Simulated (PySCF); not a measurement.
**quintet MnH: levels of theory compared**

Aim: a comparison of 3 runs (UB2PLYP/STO-6G, UM06-2X/STO-6G, UPBE0/STO-6G) of quintet MnH. Input form: a Python script.

Program for the calculation: PySCF 2.14.0.

16 further runs of the same task are left out: 9 that didn't finish, 7 set aside as unsound or not needed.

## 1. Starting point

MnH: 2 atoms, total charge 0, spin state quintet. SMILES of the parent species: `[H][Mn]`. The shape comes from GFN2-xTB, which is rough for such elements, and wasn't checked as a minimum. That shape belongs to the parent species and isn't relaxed for this state.

Bond lengths: Mn1–H2 1.624 Å.

## 2. A single-point energy at UB2PLYP/STO-6G (run 1)

The input, input.py:

```python
from pyscf import gto, dft, mp

molecule = gto.M(
    atom='''
Mn     0.000567     0.011112    -1.534533
H     -0.000567    -0.011112     1.534533
''',
    spin=4,
    basis='sto-6g',
    unit='bohr',
    max_memory=1860,
    verbose=4,
)

ks = dft.UKS(molecule, xc='0.53*HF + 0.47*B88, 0.73*LYP')
ks.grids.level = 5
ks.conv_tol = 1e-10
ks.kernel()
if not ks.converged:
    ks = ks.newton().run(ks.mo_coeff, ks.mo_occ)

pt = mp.MP2(ks, frozen=5).run()
energy = ks.e_tot + 0.27 * pt.e_corr
print('PT2 part  %.8f' % (0.27 * pt.e_corr))
print('E(%s) = %.9f' % ('B2PLYP', energy))
```

Launch:

```bash
$ OMP_NUM_THREADS=1 python input.py
```

Standard output:

```text
PySCF version 2.14.0

[INPUT] num. atoms = 2
[INPUT] num. electrons = 26
[INPUT] charge = 0
[INPUT] spin (= nelec alpha-beta = 2S) = 4
[INPUT] symmetry False subgroup None
[INPUT] Mole.unit = bohr
[INPUT] Symbol           X                Y                Z      unit          X                Y                Z       unit  Magmom
[INPUT]  1 Mn     0.000300043479   0.005880217168  -0.812039893005 AA    0.000567000000   0.011112000000  -1.534533000000 Bohr   0.0
[INPUT]  2 H     -0.000300043479  -0.005880217168   0.812039893005 AA   -0.000567000000  -0.011112000000   1.534533000000 Bohr   0.0

nuclear repulsion = 8.14558659398351
number of shells = 9
number of NR pGTOs = 114
number of NR cGTOs = 19
basis = sto-6g
ecp = {}

[... 34 lines left out ...]
[... the frontier-level lines of each cycle are left out ...]
[... 3 lines left out ...]
[... 5 lines left out ...]
[... 78 lines left out ...]
converged SCF energy = -1146.25534175793  <S^2> = 6.0069731  2S+1 = 5.0027885
[... 1 line left out ...]
******** <class 'pyscf.mp.ump2.UMP2'> ********
nocc = (np.int64(10), np.int64(6)), nmo = (14, 14)
frozen orbitals 5
E(UMP2) = -1146.35538935257  E_corr = -0.100047594639206
E(SCS-UMP2) = -1146.34863173356  E_corr = -0.0932899756327806
E_corr(same-spin) = -0.0308851591549225
E_corr(oppo-spin) = -0.0691624354842831
PT2 part  -0.02701285
E(B2PLYP) = -1146.282354608
```

It took 3.3 s on 1 thread of Arm Neoverse V2, shared host; peak memory 0.18 GiB.

## 3. A single-point energy at UM06-2X/STO-6G (run 2)

The input, start.xyz:

```xyz
2
HMn
Mn     0.000300     0.005880    -0.812040
H     -0.000300    -0.005880     0.812040
```

The input, calc.py:

```python
from pyscf import gto, dft

system = gto.M(
    atom='start.xyz',
    max_memory=1860,
    spin=4,
    basis='sto-6g',
    verbose=3,
)

mf = dft.UKS(system, xc='m06-2x')
mf.grids.level = 5
mf.conv_tol = 1e-10
mf.kernel()
if not mf.converged:
    mf = mf.newton().run(mf.mo_coeff, mf.mo_occ)

etot = mf.e_tot
print('Final energy', etot)
```

Launch:

```bash
$ OMP_NUM_THREADS=1 python calc.py
```

Standard output:

```text
WARN: HOMO 0.752247102180522 >= LUMO 0.231748784910911

WARN: HOMO -0.610758340517539 >= LUMO -1.33947804324615

converged SCF energy = -1146.46180786282  <S^2> = 6.0051716  2S+1 = 5.0020682
Final energy -1146.4618078628207
```

Run time: 6.3 s. Hardware: 1 thread of Arm Neoverse V2, shared host; peak memory 0.19 GiB.

## 4. A single-point energy at UPBE0/STO-6G (run 3)

The input, input.py:

```python
from pyscf import gto, dft

mol = gto.M(
    atom='''
Mn     0.000567     0.011112    -1.534533
H     -0.000567    -0.011112     1.534533
''',
    basis='sto-6g',
    verbose=3,
    unit='bohr',
    spin=4,
    max_memory=1860,
)

myscf = dft.UKS(mol)
myscf.xc = 'pbe0'
myscf.grids.level = 5
myscf.conv_tol = 1e-10
myscf.kernel()
if not myscf.converged:
    myscf = myscf.newton().run(myscf.mo_coeff, myscf.mo_occ)

etot = myscf.e_tot
print('E = %.10f Eh' % etot)
```

Launch:

```bash
$ OMP_NUM_THREADS=1 python input.py
```

Standard output:

```text
WARN: HOMO 0.773794407090976 >= LUMO 0.212380098879461

WARN: HOMO -0.578452371717737 >= LUMO -1.46940161584645

converged SCF energy = -1146.32082293855  <S^2> = 6.0052979  2S+1 = 5.0021187
E = -1146.3208229385 Eh
```

It took 5.7 s on 1 thread of Arm Neoverse V2, shared host; peak memory 0.18 GiB.

## 5. The series

| run | level | frozen core orbitals | energy (Eh) | dipole moment (D) | HOMO energy (eV) | LUMO energy (eV) | wall time |
| --- | --- | --- | --- | --- | --- | --- | --- |
| 1 | UB2PLYP/STO-6G | 5 | -1146.282355 | 0.58 | -3.62 | 0.96 | 3.3 s |
| 2 | UM06-2X/STO-6G | – | -1146.461808 | 0.48 | -3.79 | 0.04 | 6.3 s |
| 3 | UPBE0/STO-6G | – | -1146.320823 | 0.51 | -2.82 | -2.27 | 5.7 s |

## 6. Outcome

```
                                 quantity           value
                      run 3: total energy  -1146.32082 Eh
                     run 3: dipole moment          0.51 D
run 3: HOMO energy (highest over α and β)        -2.82 eV
 run 3: LUMO energy (lowest over α and β)        -2.27 eV
                              run 3: ⟨S²⟩           6.005
```

In words: The dipole moment (its size) runs from 0.48 D (UM06-2X/STO-6G) to 0.58 D (UB2PLYP/STO-6G). A double hybrid's value is that of its SCF part. Totals of different functionals can't be ranked against each other. In runs 1, 2, 3 the basis is minimal, so the values are rough. All runs together took 15 s, the longest 6.3 s.
